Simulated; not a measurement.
Geometry optimisation, DFT PBE, scalar-relativistic, plane waves, PAW.

input.yaml

```yaml
crystal:
  lattice:
    - [7.808903, 0.0, 0.0]
    - [0.0, 6.450783, 0.0]
    - [0.0, 0.0, 17.508472]
  atoms:
    - { symbol: Si, position: [0.5, 0.874607, 0.1214908] }
    - { symbol: Si, position: [0.25, 0.374607, 0.0571152] }
    - { symbol: Ge, position: [0.5, 0.500392, 0.1214908] }
    - { symbol: Ge, position: [0.25, 0.000392, 0.0571152] }
    - { symbol: Si, position: [0.25, 0.874607, 0.3146175] }
    - { symbol: Si, position: [0.0, 0.374607, 0.2502419] }
    - { symbol: Ge, position: [0.25, 0.500392, 0.3146175] }
    - { symbol: Ge, position: [0.0, 0.000392, 0.2502419] }
    - { symbol: Si, position: [1.0, 0.874607, 0.1214908] }
    - { symbol: Si, position: [0.75, 0.374607, 0.0571152] }
    - { symbol: Ge, position: [1.0, 0.500392, 0.1214908] }
    - { symbol: Ge, position: [0.75, 0.000392, 0.0571152] }
    - { symbol: Si, position: [0.75, 0.874607, 0.3146175] }
    - { symbol: Si, position: [0.5, 0.374607, 0.2502419] }
    - { symbol: Ge, position: [0.75, 0.500392, 0.3146175] }
    - { symbol: Ge, position: [0.5, 0.000392, 0.2502419] }
    - { symbol: F, position: [0.3694018, 0.4436071, 0.4511229] }
    - { symbol: F, position: [0.2621024, 0.6213291, 0.4539786] }
basis:
  ecutwfc: 420.0
kpoints:
  mp_grid: { grid: [2, 3, 1] }
hamiltonian:
  xc: pbe
  pseudopotentials: { kind: paw, paw: { folder: soft_1 } }
scf:
  occupations: { method: fermi_dirac, width: 0.05 }
  lower_state_search: "off"
relax:
  f_tol: 0.03
  max_steps: 60
  adjacent_minimum: "off"
  constraints: [{ sites: [1, 3, 9, 11] }]
```

Command:

```bash
$ dft run input.yaml --threads 4 --pin off --max-ram 10240MiB --backend cpu --events-out ev --progress --plain --runs-dir out
```

Question: Where does it end, and by what steps?

Answer: It converged. Limits of this set-up: coarse k mesh, thin slab, slab without dipole correction, no dispersion correction for a molecule that may bind weakly. After 18 steps the energy has fallen by 8.266 eV; F18 moved furthest, 2.23 Å. Joined: Si5–F18, Ge7–F17.

```
step  energy less start (eV)  largest force component (eV/Å)  accepted
   0                  0.0000                           4.412       yes
   1                 -0.7366                           2.675       yes
   2                 -1.1788                           1.381       yes
   3                 -1.6316                           1.773       yes
   4                 -2.2833                           2.454       yes
   5                 -3.0658                           2.739       yes
   6                 -3.9302                           2.692       yes
   7                 -4.8262                           2.569       yes
   8                 -5.6539                           2.646       yes
   9                 -6.6270                           2.288       yes
  10                 -7.4446                           1.263       yes
  11                 -7.7430                           0.836       yes
  12                 -7.9481                           0.480       yes
  13                 -8.1233                           0.321       yes
  14                 -8.2290                           0.309       yes
  15                 -8.2610                           0.094       yes
  16                 -8.2646                           0.081       yes
  17                 -8.2658                           0.048       yes
  18                 -8.2661                           0.023       yes
```

```xyz
18
Lattice="7.8089 0.0000 0.0000 0.0000 6.4508 0.0000 0.0000 0.0000 17.5085" Properties=species:S:1:pos:R:3
Si 3.908 5.664 2.079
Si 1.952 2.417 1.000
Ge 3.902 3.265 2.043
Ge 1.952 0.003 1.000
Si 1.962 5.652 5.503
Si -0.120 2.473 4.354
Ge 1.958 3.232 5.351
Ge 0.026 0.085 4.365
Si 7.805 5.664 2.080
Si 5.857 2.417 1.000
Ge 7.812 3.264 2.044
Ge 5.857 0.003 1.000
Si 5.866 5.354 5.004
Si 4.036 2.472 4.353
Ge 5.862 3.144 5.853
Ge 3.898 0.084 4.363
F 1.957 2.695 7.059
F 1.962 6.053 7.071
```

Run time: 110 s on 4 threads of Intel(R) Xeon(R) Platinum 8488C (Sapphire Rapids), with other jobs on the host, peak memory 1.6 GiB.
